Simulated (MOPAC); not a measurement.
# C2H7AlFN (SMILES C[CH2][Al]([NH2])[F]): PM6-D3

Aim: the vertical ionisation energy of C2H7AlFN at PM6-D3, from 2 runs. 

Program for the calculation: MOPAC 23.2.5.

12 further runs of the same task are left out: 1 that didn't finish, 11 set aside as unsound or not needed.

### 1 Starting point

C2H7AlFN: 12 atoms, total charge 0, spin state singlet. SMILES: `C[CH2][Al]([NH2])[F]`. The shape was relaxed beforehand at PM6-D3. This is one conformer, not always the lowest.

Bond lengths: C1–C2 1.515 Å, C2–Al3 1.932 Å, Al3–N4 1.772 Å, Al3–F5 1.647 Å, C1–H6 1.100 Å, C1–H7 1.099 Å, C1–H8 1.097 Å, C2–H9 1.106 Å, C2–H10 1.104 Å, N4–H11 1.024 Å, N4–H12 1.023 Å. Some angles: C1–C2–Al3 109.3°, C2–Al3–N4 126.4°, C2–Al3–F5 117.3°, N4–Al3–F5 116.3°, C1–C2–H9 111.8°, C1–C2–H10 112.1°, Al3–C2–H9 108.2°, Al3–C2–H10 108.8°, C2–C1–H6 110.1°, C2–C1–H7 113.1°.

### 2 The harmonic vibrations at PM6-D3

The input, calc.mop:

```
PM6-D3 FORCE THERMO(200,600,200) AUX(PRECISION=6) T=10M THREADS=1
job C2H7AlFN

C     -0.605706 +1     0.711859 +1     1.230289 +1
C      0.590993 +1     0.994074 +1     0.345408 +1
Al     0.696908 +1    -0.353733 +1    -1.035408 +1
N     -0.224239 +1    -1.866085 +1    -1.101166 +1
F      1.791621 +1    -0.114031 +1    -2.242410 +1
H     -0.656446 +1     1.450112 +1     2.044582 +1
H     -0.560149 +1    -0.273624 +1     1.714719 +1
H     -1.562472 +1     0.778842 +1     0.697057 +1
H      1.537342 +1     0.977282 +1     0.916708 +1
H      0.529683 +1     1.987930 +1    -0.132130 +1
H     -0.263555 +1    -2.341468 +1    -2.007443 +1
H     -1.162567 +1    -1.855948 +1    -0.694073 +1
```

Run with:

```console
$ mopac calc.mop
```

calc.out, shortened:

```text
MOPAC v23.2.5
PM6-D3 CALCULATION RESULTS
[...]
           Empirical Formula: C2 H7 N Al F  =    12 atoms
      MOLECULAR POINT GROUP   :   C1
[...]
 DIPOLE           X         Y         Z       TOTAL
 POINT-CHG.    -2.602    -0.214     0.457     2.651
 HYBRID         0.004     0.139     0.721     0.734
 SUM           -2.598    -0.075     1.178     2.854
          GRADIENT NORM =   0.06756
[...]
          ZERO POINT ENERGY      54.782 KCAL/MOL
[...]
 FREQUENCY            28.61         C  1 -- C  2         +24.8% (999.0%)      0.0%
[...]
 FREQUENCY           138.24         Al 3 -- N  4         +15.2% (369.7%)      2.2%
[...]
 FREQUENCY          2754.86         C  2 -- H 10         +49.4% ( 69.3%)     97.0%
[...]
 FREQUENCY          2782.40         C  1 -- H  8         +33.8% ( 56.2%)     95.9%
[...]
 FREQUENCY          2815.44         N  4 -- H 11         +57.6% ( 77.3%)     98.4%
[...]
 FREQUENCY          2839.26         N  4 -- H 12         +58.3% ( 75.4%)     97.9%
[...]
   TEMP. (K)   PARTITION FUNCTION   H.O.F.    ENTHALPY  HEAT CAPACITY ENTROPY
                                   KCAL/MOL   CAL/MOLE    CAL/K/MOL  CAL/K/MOL
 298.00  VIB.     0.1168D+03                  2863.6693    18.1153    19.0699
         ROT.     0.1663D+06                   888.2803     2.9808    26.8699
         INT.     0.1942D+08                  3751.9496    21.0961    45.9398
         TRA.     0.8401D+27                  1480.4672     4.9680    39.4367
         TOT.                     -121.138    5232.4168    26.0641    85.3765
 200.00  VIB.     0.2296D+02                  1354.0496    12.8028    12.9972
         ROT.     0.9143D+05                   596.1613     2.9808    25.6813
[...]
           FORCE CONSTANT IN CARTESIAN COORDINATES (Millidynes/A)
    ATOM   CHEMICAL       X               Y               Z
   NUMBER   SYMBOL  FORCE CONSTANT  FORCE CONSTANT  FORCE CONSTANT
      1       C        7.395027        6.153378        6.304361
      2       C        7.406388        6.672777        5.877110
      3      Al        7.846706        7.992348        1.373649
      4       N        6.704023        7.228598        1.210660
      5       F        5.860336        0.396392        0.218189
      6       H        1.171419        3.661869        0.539844
      7       H        1.316903        1.339503        2.764222
      8       H        1.315601        1.159589        2.946594
      9       H        1.217457        1.423082        2.816160
     10       H        1.235041        1.465162        2.773281
[...]
 * JOB ENDED NORMALLY *
[...]
```

It took 0.16 s on 1 thread of Intel Xeon 6975P-C (Granite Rapids), shared host.

### 3 The doublet cation: the energy at PM6-D3

The input, input.mop:

```
PM6-D3 CHARGE=1 UHF DOUBLET DISP 1SCF AUX(PRECISION=6) T=10M THREADS=1
C2H7AlFN

C -0.605706 1 0.711859 1 1.230289 1
C 0.590993 1 0.994074 1 0.345408 1
Al 0.696908 1 -0.353733 1 -1.035408 1
N -0.224239 1 -1.866085 1 -1.101166 1
F 1.791621 1 -0.114031 1 -2.242410 1
H -0.656446 1 1.450112 1 2.044582 1
H -0.560149 1 -0.273624 1 1.714719 1
H -1.562472 1 0.778842 1 0.697057 1
H 1.537342 1 0.977282 1 0.916708 1
H 0.529683 1 1.987930 1 -0.132130 1
H -0.263555 1 -2.341468 1 -2.007443 1
H -1.162567 1 -1.855948 1 -0.694073 1
```

Run with:

```console
$ mopac input.mop
```

input.out, shortened:

```text
MOPAC v23.2.5
PM6-D3 CALCULATION RESULTS
[...]
           Empirical Formula: C2 H7 N Al F  =    12 atoms
      MOLECULAR POINT GROUP   :   C1
[...]
     SCF FIELD WAS ACHIEVED
[...]
                              SUM =         92.95427 KCAL/MOL = FINAL HEAT OF FORMATION
          TOTAL ENERGY            =      -1036.00016 EV
          ELECTRONIC ENERGY       =      -3028.44168 EV
          CORE-CORE REPULSION     =       1992.44152 EV
          COSMO AREA              =        129.19 SQUARE ANGSTROMS
          COSMO VOLUME            =        119.65 CUBIC ANGSTROMS
          IONIZATION POTENTIAL    =         15.009343 EV
          ALPHA SOMO LUMO (EV)    =        -15.063 -4.113
          BETA  SOMO LUMO (EV)    =        -15.009 -8.819
          NO. OF ALPHA ELECTRONS  =         15
          NO. OF BETA  ELECTRONS  =         14
          MOLECULAR WEIGHT        =         91.0639         POINT GROUP:  C1
[...]
              NET ATOMIC CHARGES AND DIPOLE CONTRIBUTIONS
  ATOM NO.   TYPE          CHARGE      No. of ELECS.   s-Pop       p-Pop       d-Pop
    1          C          -0.427893        4.4279     1.07012     3.35777
    2          C          -0.518898        4.5189     1.11848     3.40042
    3         Al           1.025634        1.9744     0.83767     1.05666     0.08004
    4          N          -0.058606        5.0586     1.51364     3.54497
    5          F          -0.408395        7.4084     1.96615     5.44225
    6          H           0.183113        0.8169     0.81689
    7          H           0.137557        0.8624     0.86244
    8          H           0.139003        0.8610     0.86100
    9          H           0.191574        0.8084     0.80843
   10          H           0.192230        0.8078     0.80777
   11          H           0.273518        0.7265     0.72648
   12          H           0.271163        0.7288     0.72884
 DIPOLE           X         Y         Z       TOTAL
 POINT-CHG.    -4.692    -5.201     0.196     7.008
 HYBRID        -0.403    -0.595    -0.366     0.806
 SUM           -5.095    -5.796    -0.170     7.719
[...]
                    (S**2)  =    0.757854
[...]
 * JOB ENDED NORMALLY *
[...]
```

Run time: 0.04 s. Hardware: 1 thread of Intel Xeon 6975P-C (Granite Rapids), shared host.

### 4 What came out

At PM6-D3:

```
                                          quantity            value
                  run 2, PM6-D3: heat of formation  -121.1 kcal/mol
         run 2, PM6-D3: lowest harmonic wavenumber          29 cm⁻¹
        run 2, PM6-D3: highest harmonic wavenumber        2839 cm⁻¹
                  run 2, PM6-D3: zero-point energy     229.2 kJ/mol
                      doublet cation: total energy     -38.07230 Eh
        doublet cation: HOMO energy (over α and β)        -15.01 eV
        doublet cation: LUMO energy (over α and β)         -8.82 eV
                 doublet cation: dispersion energy     -7.09 kJ/mol
                 doublet cation: heat of formation    93.0 kcal/mol
                              doublet cation: ⟨S²⟩            0.758
vertical ionisation energy (to the doublet cation)         9.284 eV
```

**Reading.** Removing an electron at fixed nuclei costs 9.28 eV (896 kJ/mol). All 30 modes (run 2, PM6-D3) are real, though the softest (29 cm⁻¹) is within numerical noise.
